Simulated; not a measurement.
# BaAu3: a trial structure relaxed, part 2 of 3

Where does this trial cell of BaAu3 go when cell and atoms are let free?

DFT PBE, scalar-relativistic, plane waves, PAW. The steps go on from the part before.

## 3. A loose first relaxation

input.yaml

```yaml
crystal:
  lattice:
    - [3.82345956, 0.0, 0.0]
    - [0.0, 3.82345956, 0.0]
    - [0.0, 0.0, 7.64691913]
  atoms:
    - { symbol: Ba, position: [0.0, 0.0, 0.0] }
    - { symbol: Au, position: [0.5, 0.5, 0.75] }
    - { symbol: Au, position: [0.0, 0.0, 0.5] }
    - { symbol: Au, position: [0.5, 0.5, 0.25] }
basis:
  ecutwfc: 420
kpoints:
  mp_grid: { grid: [4, 4, 2] }
hamiltonian:
  xc: pbe
scf:
  occupations: { method: gaussian, width: 0.1 }
  lower_state_search: "off"
output:
  forces: true
  stress: true
  eigenvalues: true
relax:
  adjacent_minimum: "off"
  f_tol: 0.04
  max_steps: 70
  cell: { stress_tol: 0.4 }
```

The run is started by

```
dft run input.yaml --threads 1 --pin off --max-ram 2048MiB --backend cpu --events-out ev --progress --plain --runs-dir out
```

Log:

```text
Warning: RAYON_NUM_THREADS=1 ignored (pool sized by the plan → 1); use --threads N
Engine: dft, aarch64-unknown-linux-gnu
Pseudopotentials: kind: paw
Pseudopotential: Ba, paw, valence charge 10, recommended cutoff 420 eV (normal), Ba.paw
Pseudopotential: Au, paw, valence charge 19, recommended cutoff 420 eV (normal), Au.paw
Functional definition: PBE
  parameter kappa = 0.804
  parameter beta = 0.06672455060314922
  exchange = pbe_x(kappa = kappa, mu = beta*pi^2/3)
  correlation = pbe_c(beta = beta)
Crystal: 4 atoms, lattice volume = 111.789 Å³
Basis set: ecut = 420 eV, 2153 PW (Γ), exchange–correlation on 54×54×108 points (8 copies of the dense FFT grid, shifted against one another)
Bands: 41, of which v1, the nominal top of the filled ones, is band 34 counted from 1 (33 counted from 0)
Symmetry: 16 space group operations
Space group: P4/mmm (ITA 123), of the structure as read, at distance tolerance 4.8e-5 Å
k-points: 12 of 32
Non-local potential: Ba, projectors of the file, l = 0: 3, l = 1: 2, l = 2: 2, l = 3: 2
Non-local potential: Au, projectors of the file, l = 0: 3, l = 1: 2, l = 2: 2, l = 3: 1
PAW form: soft (Blöchl's): semilocal exchange-correlation on the pseudo side does not see the compensation charge
PAW one-centre angular grid: Ba, 194 points (default); XC on 64 Gauss nodes
PAW one-centre angular grid: Au, 590 points (default); XC on 64 Gauss nodes
Initial density: superposition of atomic densities (neutral atoms: chi_scale 0, normalization atom), corrected by the library's trained network
Initial wavefunctions: pseudopotential atomic-orbital guess
Functional: x = pbe(κ = 0.804, μ = 0.2195149727645171), c = pbe(β = 0.06672455060314922)
SCF iter   1: F=—  HF=-45398.044146 eV  |F-HF|=—  |Δ(HF+E_count)|=         —  Δρ=3.98e-3  dr2=5.14e-2  ethr=1.77e-3  ⟨swp⟩=9.5  Hψ=2315  notcnv=0
preconditioner: auto → Resta (q_TF=auto, 2.505 Å⁻¹)  ε∞=8.9  [insulator: Δε(μ)=0.350 eV  Ē_g=7.984 eV  σ=0.100 eV  W_gap=0.57  n_scr=38 (ndim 8)  ℏωp=22.5 eV  f_vac=0.000  D(μ)=2.87/eV (n_scr^D=16)  ε∞_Penn≈8.9]
SCF iter   2: F=—  HF=-45398.038669 eV  |F-HF|=—  |Δ(HF+E_count)|=   5.48e-3  Δρ=1.37e-3  dr2=2.53e-3  ethr=7.67e-5  ⟨swp⟩=2.9  Hψ=942  notcnv=0
SCF iter   3: F=—  HF=-45398.038556 eV  |F-HF|=—  |Δ(HF+E_count)|=   1.13e-4  Δρ=7.46e-4  dr2=7.74e-4  ethr=3.78e-6  ⟨swp⟩=2.7  Hψ=838  notcnv=0
SCF iter   4: F=—  HF=-45398.038601 eV  |F-HF|=—  |Δ(HF+E_count)|=   4.52e-5  Δρ=2.00e-4  dr2=7.90e-5  ethr=1.16e-6  ⟨swp⟩=2.2  Hψ=764  notcnv=0
SCF iter   5: F=—  HF=-45398.038622 eV  |F-HF|=—  |Δ(HF+E_count)|=   2.08e-5  Δρ=7.65e-5  dr2=8.49e-6  ethr=1.18e-7  ⟨swp⟩=2.0  Hψ=850  notcnv=0
SCF iter   6: F=—  HF=-45398.038624 eV  |F-HF|=—  |Δ(HF+E_count)|=   2.19e-6  Δρ=3.13e-5  dr2=1.17e-6  ethr=1.27e-8  ⟨swp⟩=2.1  Hψ=748  notcnv=0
SCF iter   7: F=-45398.038624 eV  HF=-45398.038624 eV  |F-HF|=9.17e-9  |Δ(HF+E_count)|=   1.03e-7  Δρ=8.05e-6  dr2=9.42e-8  ethr=1.49e-10  ⟨swp⟩=10.4  Hψ=2901  notcnv=0
SCF 1 converged in 7 iterations: F = -45398.038624 eV  dr2 = 9.42e-8
relax step   1: F+E_penalty+E_count = -45398.03862379 eV  Δ(F+E_penalty+E_count) = +0.000e0 eV  max|allowed force component| = 9.703e-1 eV/Å  Δτ_max = 0.0000 Å  P = -2.875 GPa  Ω = 111.789 Å³  (7 SCF iters, dr2 threshold 1.00e-7 eV, accepted)
Crystal: 4 atoms, lattice volume = 105.981 Å³
Basis set: ecut = 420 eV, 2057 PW (Γ), exchange–correlation on 54×54×108 points (8 copies of the dense FFT grid, shifted against one another)
Initial density: handed on by an earlier stage of this run
Initial wavefunctions: those handed on with the density
iter 1 solved again at ethr=2.12e-3 eV; its pass at ethr=3.10e-3 eV (dr2=1.42e0 eV) is discarded
SCF iter   1: F=—  HF=-45398.781320 eV  |F-HF|=—  |Δ(HF+E_count)|=         —  Δρ=2.04e-2  dr2=1.42e0  ethr=2.12e-3  ⟨swp⟩=1.1  Hψ=2872  notcnv=0
preconditioner: auto → Resta (q_TF=auto, 2.528 Å⁻¹)  ε∞=9.4  [insulator: Δε(μ)=0.172 eV  Ē_g=7.970 eV  σ=0.100 eV  W_gap=0.63  n_scr=36 (ndim 8)  ℏωp=23.1 eV  f_vac=0.000  D(μ)=3.49/eV (n_scr^D=28)  ε∞_Penn≈9.4]
SCF iter   2: F=—  HF=-45398.557550 eV  |F-HF|=—  |Δ(HF+E_count)|=   2.24e-1  Δρ=8.23e-3  dr2=1.75e-1  ethr=2.12e-3  ⟨swp⟩=3.2  Hψ=746  notcnv=0
SCF iter   3: F=—  HF=-45398.529596 eV  |F-HF|=—  |Δ(HF+E_count)|=   2.80e-2  Δρ=1.77e-3  dr2=3.03e-3  ethr=2.61e-4  ⟨swp⟩=2.5  Hψ=1047  notcnv=0  defer=12
SCF iter   4: F=—  HF=-45398.529139 eV  |F-HF|=—  |Δ(HF+E_count)|=   4.57e-4  Δρ=8.08e-4  dr2=9.38e-4  ethr=4.53e-6  ⟨swp⟩=2.2  Hψ=666  notcnv=0  defer=12
SCF iter   5: F=—  HF=-45398.528988 eV  |F-HF|=—  |Δ(HF+E_count)|=   1.52e-4  Δρ=1.95e-4  dr2=6.99e-5  ethr=1.40e-6  ⟨swp⟩=2.2  Hψ=812  notcnv=0  defer=12
SCF iter   6: F=—  HF=-45398.528987 eV  |F-HF|=—  |Δ(HF+E_count)|=   1.24e-6  Δρ=9.10e-5  dr2=1.26e-5  ethr=1.04e-7  ⟨swp⟩=2.5  Hψ=875  notcnv=0  defer=12
SCF iter   7: F=—  HF=-45398.528984 eV  |F-HF|=—  |Δ(HF+E_count)|=   2.25e-6  Δρ=2.33e-5  dr2=5.92e-7  ethr=1.88e-8  ⟨swp⟩=2.5  Hψ=858  notcnv=0  defer=12
SCF iter   8: F=-45398.528984 eV  HF=-45398.528984 eV  |F-HF|=4.99e-8  |Δ(HF+E_count)|=   7.51e-8  Δρ=7.79e-6  dr2=8.88e-8  ethr=5.97e-10  ⟨swp⟩=11.5  Hψ=2494  notcnv=0
SCF 2 converged in 8 iterations: F = -45398.528984 eV  dr2 = 8.88e-8
relax step   2: F+E_penalty+E_count = -45398.52898428 eV  Δ(F+E_penalty+E_count) = -4.904e-1 eV  max|allowed force component| = 8.359e-1 eV/Å  Δτ_max = 0.1950 Å  P = -2.814 GPa  Ω = 105.981 Å³  energy of the carried Pulay correction = +9.925e-4 eV  (8 SCF iters, dr2 threshold 4.00e-7 eV, accepted)
Crystal: 4 atoms, lattice volume = 99.078 Å³
Basis set: ecut = 420 eV, 1935 PW (Γ), exchange–correlation on 54×54×108 points (8 copies of the dense FFT grid, shifted against one another)
iter 1 solved again at ethr=2.64e-3 eV; its pass at ethr=3.10e-3 eV (dr2=1.77e0 eV) is discarded
SCF iter   1: F=—  HF=-45399.171400 eV  |F-HF|=—  |Δ(HF+E_count)|=         —  Δρ=2.31e-2  dr2=1.77e0  ethr=2.64e-3  ⟨swp⟩=1.0  Hψ=3009  notcnv=0
preconditioner: auto → Resta (q_TF=auto, 2.556 Å⁻¹)  ε∞=9.5  [insulator: Δε(μ)=0.115 eV  Ē_g=8.177 eV  σ=0.100 eV  W_gap=0.51  n_scr=36 (ndim 8)  ℏωp=23.9 eV  f_vac=0.000  D(μ)=2.64/eV (n_scr^D=16)  ε∞_Penn≈9.5]
SCF iter   2: F=—  HF=-45398.899339 eV  |F-HF|=—  |Δ(HF+E_count)|=   2.72e-1  Δρ=8.68e-3  dr2=1.89e-1  ethr=2.64e-3  ⟨swp⟩=2.8  Hψ=782  notcnv=0
SCF iter   3: F=—  HF=-45398.870381 eV  |F-HF|=—  |Δ(HF+E_count)|=   2.90e-2  Δρ=2.29e-3  dr2=5.01e-3  ethr=2.82e-4  ⟨swp⟩=2.2  Hψ=1002  notcnv=0  defer=14
SCF iter   4: F=—  HF=-45398.869751 eV  |F-HF|=—  |Δ(HF+E_count)|=   6.30e-4  Δρ=9.05e-4  dr2=1.19e-3  ethr=7.47e-6  ⟨swp⟩=2.2  Hψ=732  notcnv=0  defer=14
SCF iter   5: F=—  HF=-45398.869612 eV  |F-HF|=—  |Δ(HF+E_count)|=   1.38e-4  Δρ=2.14e-4  dr2=6.94e-5  ethr=1.77e-6  ⟨swp⟩=2.3  Hψ=853  notcnv=0  defer=14
SCF iter   6: F=—  HF=-45398.869615 eV  |F-HF|=—  |Δ(HF+E_count)|=   2.84e-6  Δρ=8.48e-5  dr2=8.86e-6  ethr=1.04e-7  ⟨swp⟩=2.4  Hψ=866  notcnv=0  defer=14
SCF iter   7: F=—  HF=-45398.869613 eV  |F-HF|=—  |Δ(HF+E_count)|=   1.74e-6  Δρ=2.09e-5  dr2=4.12e-7  ethr=1.32e-8  ⟨swp⟩=2.8  Hψ=904  notcnv=0  defer=14
SCF iter   8: F=-45398.869613 eV  HF=-45398.869613 eV  |F-HF|=1.61e-8  |Δ(HF+E_count)|=   1.74e-7  Δρ=6.69e-6  dr2=3.95e-8  ethr=5.97e-10  ⟨swp⟩=12.3  Hψ=2449  notcnv=0
SCF 3 converged in 8 iterations: F = -45398.869613 eV  dr2 = 3.95e-8
relax step   3: F+E_penalty+E_count = -45398.86961346 eV  Δ(F+E_penalty+E_count) = -3.406e-1 eV  max|allowed force component| = 1.609e-1 eV/Å  Δτ_max = 0.1974 Å  P = -0.581 GPa  Ω = 99.078 Å³  energy of the carried Pulay correction = +2.243e-3 eV  (8 SCF iters, dr2 threshold 4.00e-7 eV, accepted)
Crystal: 4 atoms, lattice volume = 98.470 Å³
Basis set: ecut = 420 eV, 1913 PW (Γ), exchange–correlation on 54×54×108 points (8 copies of the dense FFT grid, shifted against one another)
iter 1 solved again at ethr=3.93e-5 eV; its pass at ethr=3.10e-3 eV (dr2=2.63e-2 eV) is discarded
SCF iter   1: F=—  HF=-45398.882362 eV  |F-HF|=—  |Δ(HF+E_count)|=         —  Δρ=3.17e-3  dr2=2.65e-2  ethr=3.93e-5  ⟨swp⟩=2.8  Hψ=2620  notcnv=0
preconditioner: auto → Kerker (q_TF=auto, 2.559 Å⁻¹)  [metal: Δε(μ)=0.078 eV  Ē_g=8.464 eV  σ=0.100 eV  W_gap=0.38  n_scr=36 (ndim 8)  ℏωp=24.0 eV  f_vac=0.000  D(μ)=2.58/eV (n_scr^D=16)]
SCF iter   2: F=—  HF=-45398.879109 eV  |F-HF|=—  |Δ(HF+E_count)|=   3.25e-3  Δρ=1.65e-3  dr2=8.59e-3  ethr=3.93e-5  ⟨swp⟩=1.4  Hψ=498  notcnv=0
SCF iter   3: F=—  HF=-45398.877721 eV  |F-HF|=—  |Δ(HF+E_count)|=   1.39e-3  Δρ=2.60e-4  dr2=3.19e-4  ethr=1.28e-5  ⟨swp⟩=2.0  Hψ=786  notcnv=0
SCF iter   4: F=—  HF=-45398.877659 eV  |F-HF|=—  |Δ(HF+E_count)|=   6.15e-5  Δρ=1.51e-4  dr2=7.14e-5  ethr=4.77e-7  ⟨swp⟩=2.0  Hψ=738  notcnv=0
SCF iter   5: F=—  HF=-45398.877646 eV  |F-HF|=—  |Δ(HF+E_count)|=   1.31e-5  Δρ=4.76e-5  dr2=7.02e-6  ethr=1.07e-7  ⟨swp⟩=2.5  Hψ=871  notcnv=0
SCF iter   6: F=-45398.877645 eV  HF=-45398.877645 eV  |F-HF|=1.33e-7  |Δ(HF+E_count)|=   8.44e-7  Δρ=1.30e-5  dr2=2.78e-7  ethr=5.97e-10  ⟨swp⟩=7.0  Hψ=2700  notcnv=0
SCF 4 converged in 6 iterations: F = -45398.877645 eV  dr2 = 2.78e-7
relax step   4: F+E_penalty+E_count = -45398.87764522 eV  Δ(F+E_penalty+E_count) = -8.032e-3 eV  max|allowed force component| = 4.920e-2 eV/Å  Δτ_max = 0.0302 Å  P = -0.234 GPa  Ω = 98.470 Å³  energy of the carried Pulay correction = +2.358e-3 eV  (6 SCF iters, dr2 threshold 4.00e-7 eV, accepted)
Crystal: 4 atoms, lattice volume = 97.902 Å³
Basis set: ecut = 420 eV, 1897 PW (Γ), exchange–correlation on 54×54×108 points (8 copies of the dense FFT grid, shifted against one another)
iter 1 solved again at ethr=4.75e-6 eV; its pass at ethr=3.10e-3 eV (dr2=3.18e-3 eV) is discarded
SCF iter   1: F=—  HF=-45398.879249 eV  |F-HF|=—  |Δ(HF+E_count)|=         —  Δρ=9.96e-4  dr2=3.72e-3  ethr=4.75e-6  ⟨swp⟩=2.9  Hψ=2353  notcnv=0
preconditioner: auto → Resta (q_TF=auto, 2.561 Å⁻¹)  ε∞=9.0  [insulator: Δε(μ)=0.113 eV  Ē_g=8.513 eV  σ=0.100 eV  W_gap=0.52  n_scr=28 (ndim 8)  ℏωp=24.0 eV  f_vac=0.000  D(μ)=2.53/eV (n_scr^D=16)  ε∞_Penn≈9.0]
SCF iter   2: F=—  HF=-45398.878645 eV  |F-HF|=—  |Δ(HF+E_count)|=   6.04e-4  Δρ=4.48e-4  dr2=5.79e-4  ethr=4.75e-6  ⟨swp⟩=1.8  Hψ=580  notcnv=0
SCF iter   3: F=—  HF=-45398.878506 eV  |F-HF|=—  |Δ(HF+E_count)|=   1.39e-4  Δρ=1.67e-4  dr2=6.20e-5  ethr=8.64e-7  ⟨swp⟩=1.9  Hψ=740  notcnv=0
SCF iter   4: F=—  HF=-45398.878518 eV  |F-HF|=—  |Δ(HF+E_count)|=   1.17e-5  Δρ=4.58e-5  dr2=2.71e-6  ethr=9.26e-8  ⟨swp⟩=2.1  Hψ=711  notcnv=0
SCF iter   5: F=—  HF=-45398.878518 eV  |F-HF|=—  |Δ(HF+E_count)|=   2.85e-7  Δρ=1.42e-5  dr2=2.26e-7  ethr=4.05e-9  ⟨swp⟩=2.0  Hψ=882  notcnv=0
SCF iter   6: F=-45398.878518 eV  HF=-45398.878518 eV  |F-HF|=4.51e-10  |Δ(HF+E_count)|=   4.79e-9  Δρ=2.24e-6  dr2=7.71e-9  ethr=2.26e-10  ⟨swp⟩=7.3  Hψ=2289  notcnv=0
SCF 5 converged in 6 iterations: F = -45398.878518 eV  dr2 = 7.71e-9
relax step   5: F+E_penalty+E_count = -45398.87851760 eV  Δ(F+E_penalty+E_count) = -8.724e-4 eV  max|allowed force component| = 1.056e-2 eV/Å  Δτ_max = 0.0067 Å  P = +0.026 GPa  Ω = 97.902 Å³  energy of the carried Pulay correction = +2.465e-3 eV  (6 SCF iters, dr2 threshold 1.51e-7 eV, accepted)
Basis set: ecut = 420 eV, 1897 PW (Γ), exchange–correlation on 50×50×100 points (8 copies of the dense FFT grid, shifted against one another)
Initial wavefunctions: pseudopotential atomic-orbital guess (no wavefunctions were taken with the density)
iter 1 solved again at ethr=2.81e-6 eV; its pass at ethr=3.10e-3 eV (dr2=1.89e-3 eV) is discarded
SCF iter   1: F=—  HF=-45398.875964 eV  |F-HF|=—  |Δ(HF+E_count)|=         —  Δρ=2.58e-4  dr2=1.04e-5  ethr=2.81e-6  ⟨swp⟩=3.5  Hψ=3373  notcnv=0
eigensolver tolerance schedule: the retry pair's looser diagonalisation over-reported the residual by 179.88 of it (diagonalisation noise at 0.20 of the residual, at the tolerance the schedule requests for it); recorded, not acted on — ethr = c·dr2/N_el stays at c = 1.0e-1
preconditioner: auto → Resta (q_TF=auto, 2.561 Å⁻¹)  ε∞=8.9  [insulator: Δε(μ)=0.123 eV  Ē_g=8.533 eV  σ=0.100 eV  W_gap=0.56  n_scr=28 (ndim 8)  ℏωp=24.0 eV  f_vac=0.000  D(μ)=2.60/eV (n_scr^D=16)  ε∞_Penn≈8.9]
SCF iter   2: F=—  HF=-45398.875996 eV  |F-HF|=—  |Δ(HF+E_count)|=   3.20e-5  Δρ=1.31e-4  dr2=2.55e-6  ethr=1.56e-8  ⟨swp⟩=3.3  Hψ=950  notcnv=0
SCF iter   3: F=—  HF=-45398.875985 eV  |F-HF|=—  |Δ(HF+E_count)|=   1.04e-5  Δρ=2.13e-5  dr2=1.27e-7  ethr=3.80e-9  ⟨swp⟩=2.0  Hψ=873  notcnv=0
SCF iter   4: F=—  HF=-45398.875986 eV  |F-HF|=—  |Δ(HF+E_count)|=   1.07e-7  Δρ=3.24e-6  dr2=7.25e-9  ethr=1.89e-10  ⟨swp⟩=2.2  Hψ=889  notcnv=0
SCF iter   5: F=-45398.875986 eV  HF=-45398.875986 eV  |F-HF|=8.00e-11  |Δ(HF+E_count)|=   3.65e-9  Δρ=4.50e-7  dr2=1.82e-10  ethr=3.82e-12  ⟨swp⟩=7.4  Hψ=2195  notcnv=0
SCF 6 converged in 5 iterations: F = -45398.875986 eV  dr2 = 1.82e-10
relax step   6: F+E_penalty+E_count = -45398.87598557 eV  Δ(F+E_penalty+E_count) = +2.532e-3 eV  max|allowed force component| = 1.093e-2 eV/Å  Δτ_max = 0.0000 Å  P = +0.023 GPa  Ω = 97.902 Å³  stress off target by 8.44e-2 GPa  SCF on the basis re-selected at this cell (its energy is not comparable with the rows above)  (5 SCF iters)
basis re-selected at this cell: Δ(F+E_penalty+E_count) = +2.532e-3 eV, ΔP = -0.003 GPa vs the last step (what re-selecting the basis moved, of the pressure what is left beyond the Pulay correction that the steps carried, after the strain that the cell walked since its last selection, with what the two solves' SCF thresholds leave and, on support functions, any second-order correction that the steps lacked; it is no measure of the basis error at this ecutwfc). The dense FFT grid was sized anew with the basis: this SCF ran on 25×25×50 points, the steps before it on 27×27×54, so part of this shift can come from that change (see relax.cell in the input reference). This SCF's stress stands 8.44e-2 GPa from its target on what of the cell is left free (relax.cell.stress_tol is 4.00e-1 GPa) and its largest allowed force component is 1.09e-2 eV/Å (relax.f_tol is 4.00e-2 eV/Å): within both
SCF converged after 5 iterations
Free energy (F): -45398.875986 eV
Harris-Foulkes:  -45398.875986 eV  (|F-HF|=8.00e-11)
Internal energy: -45398.862967 eV  (E = F + TS)
E sigma→0 (E₀):  -45398.869476 eV
Entropy (-TS):   -0.013018 eV (-3.255 meV/atom)
Fermi energy:    14.083106 eV
--- Per-component energies (eV) ---
  E_band       = -953.326383
  E_kinetic    = 1984.817196
  E_local      = -8622.150787  (includes V_loc(G=0)·N_el)
  E_nonlocal   = 278.162736
  E_hartree    = 3744.770925
  E_xc         = -852.270041
  E_vxc        = -961.301803  (∫ρ·V_xc dr)
  E_paw        = -34346.372227  (= ΣΔE_a)
  E_vpaw       = -1122.400620  (= ΣTr[D̂ρ^β])
  E_aug_tail   = 0.004248  (compensation charges beyond the density's cutoff)
  E_ewald      = -7585.825017
  E_smearing   = -0.013018  (= −TS)
  E_closure    = 0.000000  (closes the sum)
  Σ components = -45398.875986   (vs F -45398.875986, Δ=0.00e0)
--- Forces (eV/Å), atoms counted from 1 ---
  atom   1  Ba     0.00000000     0.00000000     0.00000000
  atom   2  Au     0.00000000     0.00000000     0.01093325
  atom   3  Au     0.00000000     0.00000000     0.00000000
  atom   4  Au     0.00000000     0.00000000    -0.01093325
  max |Σ_I F_I| component: 8.28e-30 eV/Å
--- Stress (GPa, compression-positive) ---
       -0.008136       0.000000       0.000000
        0.000000      -0.008136       0.000000
        0.000000       0.000000       0.084365
  P = ⅓ Tr σ = 0.0227 GPa (0.227 kbar)
--- Band table (eV; the first three rows and the last of 12) ---
  k-point 0: bands = ["-90.8903", "-90.8873", "-90.6760", "-42.4017", "-42.3256", "-42.3186", "-42.3186", "-42.3037", "-42.3037", "-42.1334", "-42.1205", "-42.1205", "-13.6433", "1.0369", "1.6450", "1.6450", "6.7590", "8.9211", "9.0142", "9.7157", "10.0309", "10.1982", "10.2163", "10.2163", "10.4836", "10.4836", "10.6949", "10.9293", "11.3657", "11.3657", "11.5091", "12.2613", "12.7226", "12.9707", "15.4043", "18.1469", "19.1822", "19.1822", "19.3410", "19.3410", "20.1157"]
  k-point 1: bands = ["-90.8903", "-90.8873", "-90.6760", "-42.4015", "-42.3258", "-42.3186", "-42.3186", "-42.3037", "-42.3037", "-42.1334", "-42.1205", "-42.1205", "-13.6430", "0.9986", "1.6450", "1.6450", "7.1643", "8.9486", "9.2614", "9.3873", "9.7196", "10.1199", "10.1570", "10.1570", "10.4822", "10.4822", "10.8455", "10.9186", "11.1203", "11.4871", "11.4871", "11.5683", "12.2690", "15.4053", "15.8541", "16.0781", "17.8424", "17.8424", "20.9222", "21.0709", "21.2853"]
  k-point 2: bands = ["-90.8902", "-90.8872", "-90.6760", "-42.4042", "-42.3248", "-42.3167", "-42.3145", "-42.3096", "-42.3036", "-42.1301", "-42.1245", "-42.1243", "-13.5772", "0.9350", "1.1529", "1.7134", "7.5460", "9.1117", "9.2762", "9.2929", "9.4054", "9.8236", "9.8665", "10.3778", "10.6292", "10.9164", "11.0234", "11.1136", "11.5386", "11.6459", "11.9677", "12.0415", "12.7804", "14.0267", "15.2951", "16.6546", "17.0306", "18.7208", "18.7344", "19.5388", "20.7155"]
  k-point 11: bands = ["-90.8901", "-90.8872", "-90.6759", "-42.4008", "-42.3270", "-42.3270", "-42.3234", "-42.3078", "-42.3078", "-42.1346", "-42.1204", "-42.1204", "-13.3811", "0.5679", "0.5679", "1.4270", "8.5630", "9.3425", "9.5843", "9.5843", "10.0009", "10.0153", "10.0153", "10.4541", "10.8435", "11.0950", "11.2608", "11.3131", "11.3131", "11.3628", "11.4505", "12.6032", "13.5674", "13.5674", "14.9482", "16.0801", "18.1598", "18.8099", "18.8099", "19.3443", "19.5466"]
--- Relaxed structure (5 steps of the walk, 5 accepted, 1 SCFs on fresh bases) ---
  F+E_penalty+E_count = -45398.87598557 eV   max|allowed force component| = 1.093e-2 eV/Å   (the final SCF, on the basis selected at the relaxed cell)
  cell:  # Å, volume = 97.9023 Å³
    - [3.6887080329507773, 3.8215290230058676e-34, 0.0]
    - [3.8215290230058676e-34, 3.6887080329507773, 0.0]
    - [0.0, 0.0, 7.195225667982561]
  atoms:
    - { symbol: Ba, position: [-1.5445916259491372e-35, -4.181219369607537e-37, 0.0] }
    - { symbol: Au, position: [0.5, 0.5, 0.6956067290035254] }
    - { symbol: Au, position: [5.0174632435290444e-36, 1.1559841786562013e-36, 0.49999999999999994] }
    - { symbol: Au, position: [0.5, 0.5, 0.30439327099647456] }
```

Run time: 24 s. Hardware: 1 thread of Arm Neoverse V1, shared host; peak memory 0.39 GiB.

Relaxation path:

| step | energy from step 1 (eV/cell) | largest force component (eV/Å) | pressure (GPa) | volume (Å³) |
| --- | --- | --- | --- | --- |
| 1 | 0.0000 | 0.9703 | -2.87 | 111.79 |
| 2 | -0.4904 | 0.8359 | -2.81 | 105.98 |
| 3 | -0.8310 | 0.1609 | -0.58 | 99.08 |
| 4 | -0.8390 | 0.0492 | -0.23 | 98.47 |
| 5 | -0.8399 | 0.0106 | 0.03 | 97.90 |
| 6 | -0.8374 | 0.0109 | 0.02 | 97.90 |

Step 1 is the start. Step 6 repeats the geometry before it on a plane-wave basis chosen anew for that cell, so its energy need not be comparable with the rows above.

|  | before | after | change |
| --- | --- | --- | --- |
| a (Å) | 3.823 | 3.689 | -3.5 % |
| b (Å) | 3.823 | 3.689 | -3.5 % |
| c (Å) | 7.647 | 7.195 | -5.9 % |
| volume (Å³/atom) | 27.95 | 24.48 | -12.4 % |
| shortest distance (Å) | 3.311 | 2.815 | -15.0 % |
| space group (0.01 Å) | P4/mmm | P4/mmm | same |

Forces and stress were held to the start's 16 operations: a distortion of lower symmetry was not tested.

[end of part 2 of 3]
